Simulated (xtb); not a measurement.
**B2PN2H7 (SMILES NBNBP), step by step**

We compute an optimisation with harmonic vibrations (singlet B2PN2H7, GFN1-xTB), then an optimisation with harmonic vibrations (doublet C2HF2, GFN1-xTB), then an optimisation with harmonic vibrations (doublet C2H8B2F2N2P, GFN1-xTB) of B2H7N2P and its partners. 

The calculation is run with xtb 6.7.1.

**1. The molecule**

B2PN2H7: 12 atoms, total charge 0, spin state singlet. As SMILES, `NBNBP`. The shape is that of a GFN2-xTB optimisation. This is one conformer, not always the lowest. The run starts from this shape.

Bond lengths: N1–B2 1.389 Å, B2–N3 1.437 Å, N3–B4 1.397 Å, B4–P5 1.906 Å, N1–H6 1.004 Å, N1–H7 1.007 Å, B2–H8 1.169 Å, N3–H9 1.012 Å, B4–H10 1.177 Å, P5–H11 1.380 Å, P5–H12 1.385 Å. Some angles: N1–B2–N3 119.3°, B2–N3–B4 130.3°, N3–B4–P5 123.4°, N1–B2–H8 120.3°, N3–B2–H8 120.4°, B2–N1–H6 123.3°, B2–N1–H7 123.9°, B2–N3–H9 114.0°, B4–N3–H9 115.7°, N3–B4–H10 118.9°.

**2. An optimisation with harmonic vibrations at GFN1-xTB (run 1)**

mol.xyz reads:

```xyz
12

N     -1.198860     1.411990     1.526780
B     -0.495820     0.385540     0.908240
N      0.137650     0.630270    -0.358350
B      0.908570    -0.214180    -1.160920
P      1.307000    -2.020340    -0.702270
H     -1.657550     1.309330     2.414090
H     -1.295290     2.337370     1.142620
H     -0.417240    -0.664440     1.416650
H      0.025480     1.576720    -0.699100
H      1.409690     0.225410    -2.131200
H      0.037120    -2.446330    -0.369150
H      1.239250    -2.531350    -1.987400
```

Command:

```bash
$ xtb mol.xyz --gfn 1 --ohess tight --parallel 1 | tee xtb.out
```

The program printed, cut to the lines that bear on the results:

```text
* xtb version 6.7.1
[...]
          :  # basis functions                  40          :
[...]
          :  # electrons                        28          :
[...]
          :  Hamiltonian                  GFN1-xTB          :
[...]
          :  net charge                          0          :
          :  unpaired electrons                  0          :
[...]
   *** convergence criteria satisfied after 10 iterations ***
[...]
   *** GEOMETRY OPTIMIZATION CONVERGED AFTER 11 ITERATIONS ***
[...]
   *** convergence criteria satisfied after 3 iterations ***
[...]
         ::                     SUMMARY                     ::
         :::::::::::::::::::::::::::::::::::::::::::::::::::::
         :: total energy             -15.676576342922 Eh    ::
         :: gradient norm              0.000158997547 Eh/a0 ::
         :: HOMO-LUMO gap              3.924639139682 eV    ::
         ::.................................................::
         :: SCC energy               -15.848080055168 Eh    ::
         :: -> electrostatic           0.030344168326 Eh    ::
         :: repulsion energy           0.175551409178 Eh    ::
         :: dispersion energy         -0.004047696933 Eh    ::
         :: halogen bond corr.         0.000000000000 Eh    ::
         :: add. restraining           0.000000000000 Eh    ::
         :: total charge              -0.000000000000 e     ::
         :::::::::::::::::::::::::::::::::::::::::::::::::::::
[...]
        14        2.0000           -0.3800598             -10.3420 (HOMO)
        15                         -0.2358320              -6.4173 (LUMO)
[...]
     #   Z sym  total        # sym  WBO       # sym  WBO       # sym  WBO
 ---------------------------------------------------------------------------
     1   7 N    3.229 --     2 B    1.294     6 H    0.934     7 H    0.934
     2   5 B    3.420 --     1 N    1.294     3 N    1.097     8 H    0.950
     3   7 N    3.382 --     4 B    1.277     2 B    1.097     9 H    0.931
     4   5 B    3.384 --     3 N    1.277     5 P    1.046    10 H    0.948
     5  15 P    3.061 --     4 B    1.046    12 H    0.977    11 H    0.971
     6   1 H    0.965 --     1 N    0.934
     7   1 H    0.960 --     1 N    0.934
     8   1 H    0.988 --     2 B    0.950
     9   1 H    0.971 --     3 N    0.931
    10   1 H    0.991 --     4 B    0.948
    11   1 H    1.010 --     5 P    0.971
    12   1 H    1.009 --     5 P    0.977
 ---------------------------------------------------------------------------
[...]
 projected vibrational frequencies (cm⁻¹)
eigval :       -0.00    -0.00    -0.00     0.00     0.00     0.00
eigval :       99.42   105.95   174.15   221.14   287.77   480.00
eigval :      481.21   520.49   569.10   646.58   742.11   817.71
eigval :      823.59   829.80   850.37   973.75  1085.17  1174.33
eigval :     1183.27  1246.33  1279.92  1394.07  1537.70  2277.16
eigval :     2328.51  2460.80  2588.95  3493.51  3541.69  3626.93
 reduced masses (amu)
   1: 13.86   2: 15.58   3: 21.32   4: 12.76   5: 14.13   6: 24.37   7: 13.69   8:  8.46
[...]
         ::                  THERMODYNAMIC                  ::
         :::::::::::::::::::::::::::::::::::::::::::::::::::::
         :: total free energy         -15.621481170792 Eh   ::
         ::.................................................::
         :: total energy              -15.676576342922 Eh   ::
         :: zero point energy           0.086209203712 Eh   ::
         :: G(RRHO) w/o ZPVE           -0.031114031582 Eh   ::
         :: G(RRHO) contrib.            0.055095172131 Eh   ::
         :::::::::::::::::::::::::::::::::::::::::::::::::::::
[...]
          | TOTAL ENERGY              -15.676576342922 Eh   |
          | TOTAL ENTHALPY            -15.582044400034 Eh   |
          | TOTAL FREE ENERGY         -15.621481170792 Eh   |
          | GRADIENT NORM               0.000158993754 Eh/α |
[...]
```

Standard error:

```text
normal termination of xtb
```

Wall time 0.6 s (1 thread of Intel Xeon 6975P-C (Granite Rapids), shared host).

**3. C2HF2: an optimisation with harmonic vibrations at GFN1-xTB (run 2)**

.CHRG reads:

```
0
```

.UHF reads:

```
1
```

geom.xyz reads:

```xyz
5
start
C     -0.02820     0.91270    -0.01490
C      0.16360    -0.36610     0.12460
F      1.04380    -0.91170     0.93250
F     -0.49260    -1.31320    -0.52030
H     -0.63660     1.60450    -0.56340
```

Command:

```bash
$ xtb geom.xyz --ohess tight --gfn 1 > out.txt
```

The program printed, cut to the lines that bear on the results:

```text
* xtb version 6.7.1
[...]
          :  # basis functions                  18          :
[...]
          :  # electrons                        23          :
[...]
          :  Hamiltonian                  GFN1-xTB          :
[...]
          :  net charge                          0          :
          :  unpaired electrons                  1          :
[...]
   *** convergence criteria satisfied after 9 iterations ***
[...]
   *** GEOMETRY OPTIMIZATION CONVERGED AFTER 9 ITERATIONS ***
[...]
   *** convergence criteria satisfied after 3 iterations ***
[...]
         ::                     SUMMARY                     ::
         :::::::::::::::::::::::::::::::::::::::::::::::::::::
         :: total energy             -14.911025590587 Eh    ::
         :: gradient norm              0.000134994589 Eh/a0 ::
         :: HOMO-LUMO gap              4.728597350312 eV    ::
         ::.................................................::
         :: SCC energy               -15.010908791977 Eh    ::
         :: -> electrostatic           0.032491488019 Eh    ::
         :: repulsion energy           0.100691381150 Eh    ::
         :: dispersion energy         -0.000808179760 Eh    ::
         :: halogen bond corr.         0.000000000000 Eh    ::
         :: add. restraining           0.000000000000 Eh    ::
         :: total charge               0.000000000000 e     ::
         :::::::::::::::::::::::::::::::::::::::::::::::::::::
[...]
        12        1.0000           -0.4282726             -11.6539 (HOMO)
        13                         -0.2544998              -6.9253 (LUMO)
[...]
 projected vibrational frequencies (cm⁻¹)
eigval :       -0.00    -0.00    -0.00     0.00     0.00     0.00
eigval :      351.04   417.04   486.31   608.59   661.65   921.45
eigval :     1126.21  1776.17  3263.02
 reduced masses (amu)
   1: 14.83   2: 13.95   3: 17.91   4: 14.37   5: 17.76   6: 16.69   7:  9.33   8:  9.77
   9: 17.20  10:  5.63  11:  7.81  12: 16.03  13: 14.06  14: 11.70  15:  2.03
 IR intensities (km·mol⁻¹)
   1:  0.50   2:  0.69   3:  0.21   4:  0.64   5:  0.87   6:  0.75   7: 11.48   8:105.09
[...]
          | TOTAL ENERGY              -14.911025590587 Eh   |
          | TOTAL ENTHALPY            -14.884106300273 Eh   |
          | TOTAL FREE ENERGY         -14.915312124110 Eh   |
          | GRADIENT NORM               0.000134994522 Eh/α |
[...]
```

Standard error:

```text
normal termination of xtb
```

It also wrote vibspectrum:

```text
$vibrational spectrum
#  mode     symmetry     wave number   IR intensity    selection rules
#                         cm**(-1)      (km*mol⁻¹)        IR
     1                      -0.00         0.00000          -
     2                      -0.00         0.00000          -
     3                      -0.00         0.00000          -
     4                       0.00         0.00000          -
     5                       0.00         0.00000          -
     6                       0.00         0.00000          -
     7        a            351.04        11.47615         YES
     8        a            417.04       105.08779         YES
     9        a            486.31        11.34614         YES
    10        a            608.59         2.87455         YES
    11        a            661.65        24.30849         YES
    12        a            921.45        96.06489         YES
    13        a           1126.21       268.54587         YES
    14        a           1776.17       223.36232         YES
    15        a           3263.02        14.67837         YES
$end
```

Run time: 0.082 s. Hardware: 1 thread of Intel Xeon 6975P-C (Granite Rapids), shared host.

**4. C2H8B2F2N2P: an optimisation with harmonic vibrations at GFN1-xTB (run 3)**

mol.xyz reads:

```xyz
17
start
N     -1.19886000     1.41199000     1.52678000
B     -0.49582000     0.38554000     0.90824000
N      0.13765000     0.63027000    -0.35835000
B      0.90857000    -0.21418000    -1.16092000
P      1.30700000    -2.02034000    -0.70227000
H     -1.65755000     1.30933000     2.41409000
H     -1.29529000     2.33737000     1.14262000
H     -0.41724000    -0.66444000     1.41665000
H      0.02548000     1.57672000    -0.69910000
H      1.40969000     0.22541000    -2.13120000
H      0.03712000    -2.44633000    -0.36915000
H      1.23925000    -2.53135000    -1.98740000
C      0.70691000     0.93619000     5.71345000
C     -0.23522000     1.53992000     5.05052000
F     -1.49649000     1.17385000     5.03247000
F     -0.07384000     2.61061000     4.29484000
H      1.75973000     1.00379000     5.90472000
```

Command:

```bash
$ xtb --gfn 1 --uhf 1 --ohess tight -P 1 -- mol.xyz > run.log 2> xtb.err
```

The program printed, cut to the lines that bear on the results:

```text
* xtb version 6.7.1
[...]
          :  # basis functions                  58          :
[...]
          :  # electrons                        51          :
[...]
          :  Hamiltonian                  GFN1-xTB          :
[...]
          :  net charge                          0          :
          :  unpaired electrons                  1          :
[...]
   *** convergence criteria satisfied after 19 iterations ***
[...]
   *** GEOMETRY OPTIMIZATION CONVERGED AFTER 97 ITERATIONS ***
[...]
   *** convergence criteria satisfied after 4 iterations ***
[...]
         ::                     SUMMARY                     ::
         :::::::::::::::::::::::::::::::::::::::::::::::::::::
         :: total energy             -30.596953397991 Eh    ::
         :: gradient norm              0.000265560467 Eh/a0 ::
         :: HOMO-LUMO gap              3.955610809145 eV    ::
         ::.................................................::
         :: SCC energy               -30.868958867747 Eh    ::
         :: -> electrostatic           0.059204462351 Eh    ::
         :: repulsion energy           0.277816760663 Eh    ::
         :: dispersion energy         -0.005811290908 Eh    ::
         :: halogen bond corr.         0.000000000000 Eh    ::
         :: add. restraining           0.000000000000 Eh    ::
         :: total charge               0.000000000003 e     ::
         :::::::::::::::::::::::::::::::::::::::::::::::::::::
[...]
        26        1.1904           -0.3989023             -10.8547 (HOMO)
        27                         -0.2535362              -6.8991 (LUMO)
[...]
 projected vibrational frequencies (cm⁻¹)
eigval :       -0.00    -0.00    -0.00     0.00     0.00     0.00
eigval :        9.16    14.20    23.07    29.56    59.47    70.59
eigval :      108.75   116.56   177.15   219.08   292.49   373.62
eigval :      466.94   477.03   485.29   524.46   569.00   589.35
eigval :      639.37   650.97   704.12   731.80   784.86   792.97
eigval :      819.16   833.88   867.14   953.06  1061.81  1075.82
eigval :     1151.08  1166.44  1221.69  1308.93  1384.95  1541.09
eigval :     1772.44  2296.77  2352.03  2478.02  2581.16  3240.12
[...]
          | TOTAL ENERGY              -30.596953397991 Eh   |
          | TOTAL ENTHALPY            -30.473732499117 Eh   |
          | TOTAL FREE ENERGY         -30.530034649829 Eh   |
          | GRADIENT NORM               0.000265572969 Eh/α |
[...]
```

Standard error:

```text
normal termination of xtb
```

It also wrote xtbopt.xyz:

```text
17
 energy: -30.596953397991 gnorm: 0.000265560467 xtb: 6.7.1
N           -0.20435161095219        0.74536735529790        1.95576416444305
B           -0.05570829137946       -0.25793745687855        1.00795338289177
N            0.58325703534601        0.07886731234013       -0.25964124761179
B            0.85438144023695       -0.75371557739231       -1.35632284158832
P            0.34414193888733       -2.61265331406830       -1.33813508188119
H           -0.62117489470481        0.58444848132994        2.85419190778855
H            0.10917610534515        1.69096782319289        1.82926450825372
H           -0.42324378423970       -1.36497069047437        1.20792854488433
H            0.87705751518429        1.04085301202730       -0.34262383848485
H            1.50490223939371       -0.31474258030789       -2.25645104045395
H           -1.02702608225502       -2.44185931368987       -1.18549844126959
H            0.25963448876705       -2.79349260325781       -2.71712998163000
C           -0.28507170559572        3.05083384329734        6.22130347665139
C           -0.41119283823513        2.44944858278278        5.09026421962687
F           -0.95641035801550        1.25243640758413        4.90010930973535
F           -0.01305491172161        2.91332345032670        3.88310517364987
H            0.12590249328653        3.99721717740187        6.50189279847869
```

It took 2.8 s on 1 thread of Intel Xeon 6975P-C (Granite Rapids), shared host.

**5. Summary of results**

| quantity | value |
| --- | --- |
| run 1, GFN1-xTB: total energy at the end | -15.67658 Eh |
| run 1, GFN1-xTB: dipole moment | 4.15 D |
| run 1, GFN1-xTB: HOMO energy | -10.34 eV |
| run 1, GFN1-xTB: LUMO energy | -6.42 eV |
| run 1, GFN1-xTB: HOMO–LUMO gap | 3.92 eV |
| run 1, GFN1-xTB: dispersion energy | -10.63 kJ/mol |
| run 1, GFN1-xTB: lowest harmonic wavenumber | 99 cm⁻¹ |
| run 1, GFN1-xTB: highest harmonic wavenumber | 3627 cm⁻¹ |
| run 1, GFN1-xTB: zero-point energy | 226.3 kJ/mol |
| C2HF2: total energy at the end | -14.91103 Eh |
| C2HF2: dipole moment | 1.61 D |
| C2HF2: HOMO energy (partly filled) | -11.65 eV |
| C2HF2: LUMO energy | -6.93 eV |
| C2HF2: dispersion energy | -2.12 kJ/mol |
| C2HF2: lowest harmonic wavenumber | 351 cm⁻¹ |
| C2HF2: highest harmonic wavenumber | 3263 cm⁻¹ |
| C2HF2: zero-point energy | 57.5 kJ/mol |
| C2H8B2F2N2P: total energy at the end | -30.59695 Eh |
| C2H8B2F2N2P: dipole moment | 3.16 D |
| C2H8B2F2N2P: HOMO energy (partly filled) | -10.85 eV |
| C2H8B2F2N2P: LUMO energy | -6.90 eV |
| C2H8B2F2N2P: dispersion energy | -15.26 kJ/mol |
| C2H8B2F2N2P: lowest harmonic wavenumber | 9 cm⁻¹ |
| C2H8B2F2N2P: highest harmonic wavenumber | 3623 cm⁻¹ |
| C2H8B2F2N2P: zero-point energy | 285.1 kJ/mol |

In words: All 30 modes (run 1, GFN1-xTB) are real, so the shape is a minimum at this level. Mulliken charges (run 1, GFN1-xTB) run from -0.48 on N1 to +0.34 on B2. All 9 modes (C2HF2) are real, so the shape is a minimum at this level. Mulliken charges (C2HF2) run from -0.22 on F4 to +0.47 on C2. All 45 modes (C2H8B2F2N2P) are real, though the softest (9 cm⁻¹) is within numerical noise.
